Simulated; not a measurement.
# ScIn: one candidate of a structure search

The task: take a trial cell of ScIn to zero force and stress.

Program: an electronic-structure code. Level of theory: DFT PBE, scalar-relativistic, plane waves, PAW. These are calculated values, not measurements.

### Step 1. The starting structure

The structure is cubic, space group Fd-3m (No. 227). Conventional cell: a = 7.223 Å, b = 7.223 Å, c = 7.223 Å, α = 90.00°, β = 90.00°, γ = 90.00°. Sc (site symmetry -43m) has 4 In at 3.13 Å and 4 Sc at 3.13 Å as nearest neighbours. Around In (site symmetry -43m) lie 4 In at 3.13 Å and 4 Sc at 3.13 Å.

Structure file:

```
Sc In
1.0
     0.00000    3.61150    3.61150
     3.61150    0.00000    3.61150
     3.61150    3.61150    0.00000
Sc In
2 2
Direct
  0.00000 0.00000 0.00000
  0.25000 0.25000 0.25000
  0.50000 0.50000 0.50000
  0.75000 0.75000 0.75000
```

A structure generator made this guess: species swapped into a database cell of NaIn (Fd-3m, No. 227), with Sc on the Na sites. The dimensions are guesses.

### Step 2. A first look at the guess

The input, input.yaml:

```yaml
crystal:
  lattice:
    - [0.0, 3.61150165, 3.61150165]
    - [3.61150165, 0.0, 3.61150165]
    - [3.61150165, 3.61150165, 0.0]
  atoms:
    - { symbol: Sc, position: [0.0, 0.0, 0.0] }
    - { symbol: Sc, position: [0.25, 0.25, 0.25] }
    - { symbol: In, position: [0.5, 0.5, 0.5] }
    - { symbol: In, position: [0.75, 0.75, 0.75] }
basis:
  ecutwfc: 420
kpoints:
  mp_grid: { grid: [4, 4, 4] }
hamiltonian:
  xc: pbe
scf:
  occupations: { method: gaussian, width: 0.1 }
  lower_state_search: "off"
output:
  forces: true
  stress: true
  eigenvalues: true
```

Started as:

```sh
$ dft run input.yaml --threads 1 --pin off --max-ram 2560MiB --backend cpu --events-out ev --progress --plain --runs-dir out
```

The program printed, shortened:

```text
[...]
SCF converged after 6 iterations
Free energy (F): -15467.336085 eV
[...]
E sigma→0 (E₀):  -15467.321163 eV
Entropy (-TS):   -0.029844 eV (-7.461 meV/atom)
Fermi energy:    11.093068 eV
[...]
--- Forces (eV/Å), atoms counted from 1 ---
  atom   1  Sc     0.00000000    -0.00000000     0.00000000
  atom   2  Sc     0.00000000     0.00000000     0.00000000
  atom   3  In     0.00000000    -0.00000000    -0.00000000
  atom   4  In     0.00000000    -0.00000000     0.00000000
[...]
--- Stress (GPa, compression-positive) ---
        0.997804       0.000000       0.000000
        0.000000       0.997804      -0.000000
       -0.000000       0.000000       0.997804
  P = ⅓ Tr σ = 0.9978 GPa (9.978 kbar)
--- Band table (eV; the first three rows and the last of 8) ---
[...]
```

It took 2.5 s on 1 thread of AMD EPYC (Zen 3), shared host; peak memory 0.37 GiB.

From the probe: pressure 1.0 GPa, largest force 0.00 eV/Å, gap on this mesh none (metal). The relaxation goes to the converged mesh at once.

### Step 3. Spin check on a coarse mesh

input.yaml: that of step 2 with these lines changed.

```diff
@@ -6,4 +6,4 @@
   atoms:
-    - { symbol: Sc, position: [0.0, 0.0, 0.0] }
-    - { symbol: Sc, position: [0.25, 0.25, 0.25] }
+    - { symbol: Sc, position: [0.0, 0.0, 0.0], spin: 1.0 }
+    - { symbol: Sc, position: [0.25, 0.25, 0.25], spin: 1.0 }
     - { symbol: In, position: [0.5, 0.5, 0.5] }
@@ -23 +23,4 @@
   eigenvalues: true
+  populations: true
+magnetization:
+  spin_polarized: true
```

Started as:

```sh
$ dft run input.yaml --threads 1 --pin off --max-ram 2560MiB --backend cpu --events-out ev --progress --plain --runs-dir out
```

The program printed, shortened:

```text
[...]
SCF converged after 16 iterations
Magnetization: 2.3462 μB (25.1731 up, 22.8269 down)
Absolute magnetization: 2.3992 μB (∫|ρ↑−ρ↓|, with the PAW one-centre terms)
Spin contamination: 0.0193 ħ² per cell (⟨S²⟩ above its minimum at these occupations)
Per-site moments (μB) at R_I (Å): [(0.7986106557115135, 1.2901565220676343), (0.7986106557115137, 1.2901565220676345), (0.017452672831122826, 1.290156522067634), (0.01745267283112297, 1.290156522067634)]
Free energy (F): -15467.385586 eV
[...]
E sigma→0 (E₀):  -15467.371650 eV
Entropy (-TS):   -0.027873 eV (-6.968 meV/atom)
Fermi energy:    11.116030 eV
[...]
--- Forces (eV/Å), atoms counted from 1 ---
  atom   1  Sc     0.00000000    -0.00000000     0.00000000
  atom   2  Sc    -0.00000000     0.00000000     0.00000000
  atom   3  In     0.00000000     0.00000000     0.00000000
  atom   4  In     0.00000000    -0.00000000     0.00000000
[...]
--- Stress (GPa, compression-positive) ---
        1.123334       0.000000      -0.000000
        0.000000       1.123334       0.000000
        0.000000       0.000000       1.123334
  P = ⅓ Tr σ = 1.1233 GPa (11.233 kbar)
--- Band table (eV; the first three rows and the last of 16) ---
[...]
--- Löwdin populations: 4 sites ---
  site symbol       q [e]    m [muB]
     0     Sc     10.4566     1.0945
     1     Sc     10.4566     1.0945
     2     In     13.4678     0.0384
     3     In     13.4678     0.0384
  spilling = 0.003150 (of n_electrons = 48.000000)
```

Wall time 12 s (1 thread of AMD EPYC (Zen 3), shared host); peak memory 0.4 GiB.

By site:

```csv
atom,moment in the atom's sphere (μB),Löwdin electrons
Sc1,0.80,10.46
Sc2,0.80,10.46
In3,0.02,13.47
In4,0.02,13.47
```

The Löwdin counts miss 0.15 of the 48 electrons, which the atomic orbitals do not span, so they are no charges.

The same cell is solved with trial moments on Sc. The largest site moment that stays is 0.80 μB and the cell's total 2.35 μB. The workflow keeps spin only above 0.25 μB on a site, so spin is kept from here on.

### Step 4. Final relaxation

The input, input.yaml:

```yaml
crystal:
  lattice:
    - [0.0, 3.61150165, 3.61150165]
    - [3.61150165, 0.0, 3.61150165]
    - [3.61150165, 3.61150165, 0.0]
  atoms:
    - { symbol: Sc, position: [0.0, 0.0, 0.0], spin: 0.88 }
    - { symbol: Sc, position: [0.25, 0.25, 0.25], spin: 0.88 }
    - { symbol: In, position: [0.5, 0.5, 0.5] }
    - { symbol: In, position: [0.75, 0.75, 0.75] }
basis:
  ecutwfc: 420
kpoints:
  mp_grid: { grid: [12, 12, 12] }
hamiltonian:
  xc: pbe
scf:
  occupations: { method: gaussian, width: 0.1 }
output:
  forces: true
  stress: true
  eigenvalues: true
  populations: true
magnetization:
  spin_polarized: true
relax:
  adjacent_minimum: "off"
  f_tol: 0.01
  max_steps: 80
  cell: { stress_tol: 0.05 }
```

Started as:

```sh
$ dft run input.yaml --threads 1 --pin off --max-ram 2560MiB --backend cpu --events-out ev --progress --plain --runs-dir out
```

The program printed, shortened:

```text
Warning: RAYON_NUM_THREADS=1 ignored (pool sized by the plan → 1); use --threads N
[...]
Pseudopotentials: kind: paw
Pseudopotential: Sc, paw, valence charge 11, recommended cutoff 420 eV (normal), Sc.paw
Pseudopotential: In, paw, valence charge 13, recommended cutoff 420 eV (normal), In.paw
Functional definition: PBE
[...]
Crystal: 4 atoms, lattice volume = 94.209 Å³
Basis set: ecut = 420 eV, 1837 PW (Γ), exchange–correlation on 72×72×72 points (8 copies of the dense FFT grid, shifted against one another)
Bands: 30, of which v1, the nominal top of the filled ones, is band 24 counted from 1 (23 counted from 0)
Symmetry: 48 space group operations
Space group: Fd-3m (ITA 227), of the structure as read, at distance tolerance 4.6e-5 Å
Magnetic group: BNS 227.128 (UNI 1630), of the structure as read, at distance tolerance 4.6e-5 Å
k-points: 72 of 1728
[...]
Starting moments: Σ|m| = 1.76 μB on 2 of 4 sites
[...]
  F+E_penalty+E_count = -15467.31921501 eV   max|allowed force component| = 4.228e-17 eV/Å   (the final SCF, on the basis selected at the relaxed cell)
  cell:  # Å, volume = 95.6679 Å³
    - [9.951898501749198e-35, 3.630045780952082, 3.630045780952082]
    - [3.630045780952082, -3.423453084601724e-35, 3.630045780952082]
    - [3.630045780952082, 3.630045780952082, -7.006136545231436e-35]
  atoms:
    - { symbol: Sc, position: [-1.4706773496158927e-34, 1.4373475513243143e-34, 1.0484999045892342e-34] }
    - { symbol: Sc, position: [0.24999999999999997, 0.24999999999999997, 0.24999999999999997] }
    - { symbol: In, position: [0.49999999999999994, 0.49999999999999994, 0.49999999999999994] }
    - { symbol: In, position: [0.7499999999999999, 0.7499999999999999, 0.7499999999999999] }
--- Löwdin populations: 4 sites ---
  site symbol       q [e]    m [muB]
     0     Sc     10.4674     0.4981
     1     Sc     10.4674     0.4981
     2     In     13.4648     0.0088
     3     In     13.4648     0.0088
  spilling = 0.002824 (of n_electrons = 48.000000)
```

Wall time 3.1 min (1 thread of AMD EPYC (Zen 3), shared host); peak memory 0.65 GiB.

Relaxation path:

```
step  E - E(step 1) (eV/cell)  largest force component (eV/Å)  pressure (GPa)  volume (Å³)
   1                   0.0000                          0.0000            0.80        94.21
   2                  -0.0029                          0.0000           -0.21        96.05
   3                  -0.0032                          0.0000           -0.01        95.67
   4                  -0.0036                          0.0000           -0.01        95.67
```

Step 1 is the start. Step 4 repeats the geometry before it on a plane-wave basis chosen anew for that cell, so its energy need not be comparable with the rows above.

Lengths and angles in the start's conventional setting:

|  | before | after | change |
| --- | --- | --- | --- |
| a (Å) | 7.223 | 7.260 | +0.5 % |
| b (Å) | 7.223 | 7.260 | +0.5 % |
| c (Å) | 7.223 | 7.260 | +0.5 % |
| volume (Å³/atom) | 23.55 | 23.92 | +1.5 % |
| shortest distance (Å) | 3.128 | 3.144 | +0.5 % |
| space group (0.01 Å) | Fd-3m | Fd-3m | same |

The run keeps the 48 symmetry operations of the start, so it could not have lowered the symmetry.

Site by site:

| atom | moment in the atom's sphere (μB) | Löwdin electrons |
| --- | --- | --- |
| Sc1 | 0.37 | 10.47 |
| Sc2 | 0.37 | 10.47 |
| In3 | 0.01 | 13.46 |
| In4 | 0.01 | 13.46 |

### Step 5. Changed: ecutwfc 550 eV, preconditioner none

The input, input.yaml:

```yaml
crystal:
  lattice:
    - [0.0, 3.630045781, 3.630045781]
    - [3.630045781, 0.0, 3.630045781]
    - [3.630045781, 3.630045781, 0.0]
  atoms:
    - { symbol: Sc, position: [0.0, 0.0, 0.0], spin: 0.88 }
    - { symbol: Sc, position: [0.25, 0.25, 0.25], spin: 0.88 }
    - { symbol: In, position: [0.5, 0.5, 0.5] }
    - { symbol: In, position: [0.75, 0.75, 0.75] }
basis:
  ecutwfc: "550 eV"
kpoints:
  mp_grid: { grid: [12, 12, 12] }
hamiltonian:
  xc: pbe
scf:
  occupations: { method: gaussian, width: 0.1 }
  mixing: { preconditioner: none }
output:
  forces: true
  eigenvalues: true
  stress: true
magnetization:
  spin_polarized: true
```

Started as:

```sh
$ dft run input.yaml --threads 1 --pin off --max-ram 2560MiB --backend cpu --events-out ev --progress --plain --runs-dir out
```

The program printed, shortened:

```text
Warning: RAYON_NUM_THREADS=1 ignored (pool sized by the plan → 1); use --threads N
[...]
[... 4 set-up lines as earlier in the session ...]
[...]
Crystal: 4 atoms, lattice volume = 95.668 Å³
Basis set: ecut = 550 eV, 2741 PW (Γ), exchange–correlation on 80×80×80 points (8 copies of the dense FFT grid, shifted against one another)
Bands: 30, of which v1, the nominal top of the filled ones, is band 24 counted from 1 (23 counted from 0)
[... 2 set-up lines as earlier in the session ...]
Magnetic group: BNS 227.128 (UNI 1630), of the structure as read, at distance tolerance 4.6e-5 Å
k-points: 72 of 1728
[...]
Starting moments: Σ|m| = 1.76 μB on 2 of 4 sites
[...]
Absolute magnetization: 1.0710 μB (∫|ρ↑−ρ↓|, with the PAW one-centre terms)
Spin contamination: 0.0126 ħ² per cell (⟨S²⟩ above its minimum at these occupations)
Per-site moments (μB) at R_I (Å): [(0.3721611399848269, 1.2967811435891905), (0.3721611399848272, 1.296781143589191), (0.0053934503352516235, 1.2967811435891907), (0.005393450335251695, 1.2967811435891905)]
Free energy (F): -15467.323354 eV
[...]
E sigma→0 (E₀):  -15467.306164 eV
Entropy (-TS):   -0.034381 eV (-8.595 meV/atom)
Fermi energy:    10.886533 eV
[...]
--- Forces (eV/Å), atoms counted from 1 ---
  atom   1  Sc     0.00000000     0.00000000     0.00000000
  atom   2  Sc     0.00000000     0.00000000    -0.00000000
  atom   3  In    -0.00000000    -0.00000000    -0.00000000
  atom   4  In    -0.00000000    -0.00000000     0.00000000
[...]
--- Stress (GPa, compression-positive) ---
       -0.007235       0.000000      -0.000000
       -0.000000      -0.007235      -0.000000
       -0.000000      -0.000000      -0.007235
  P = ⅓ Tr σ = -0.0072 GPa (-0.072 kbar)
--- Band table (eV; the first three rows and the last of 144) ---
[...]
```

Wall time 96 s (1 thread of AMD EPYC (Zen 3), shared host); peak memory 0.76 GiB.

| run | ending | energy change | pressure (GPa) | gap (eV) | abs. moment (μB) | force (eV/Å) | cycles | time |
| --- | --- | --- | --- | --- | --- | --- | --- | --- |
| step 4 | converged | 0 | 0.0 | 0.00 | 1.07 | 0.00 | - | 3.1 min |
| variant | converged | -1.0 meV/atom | 0.0 | 0.00 | 1.07 | 0.00 | 12 | 96 s |

Changing the cutoff and mixing moves the energy by -1.0 meV/atom. More plane waves (550 against 420 eV) lower the energy, so the reference carries about that much basis error.

### Step 6. Results

| quantity | value |
| --- | --- |
| symmetry at the end (tolerance 0.05 Å) | space group Fd-3m (No. 227) |
| conventional cell | a = 7.260 Å, b = 7.260 Å, c = 7.260 Å, α = 90.00°, β = 90.00°, γ = 90.00° |
| volume | 23.92 Å³/atom |
| energy over the elements | 0.00 eV/atom |
| gap on the mesh | none (metal) |
| total moment | 1.04 μB/cell |

**Reading.** The space group Fd-3m (No. 227) is kept, and the volume per atom grows by 1.5 % from the first guess. The formation energy of this structure is too near zero to say whether it is bound against the elements. No finished test with a distortion of lower symmetry is shown, so the end may be a saddle point. Other magnetic orders were not searched.
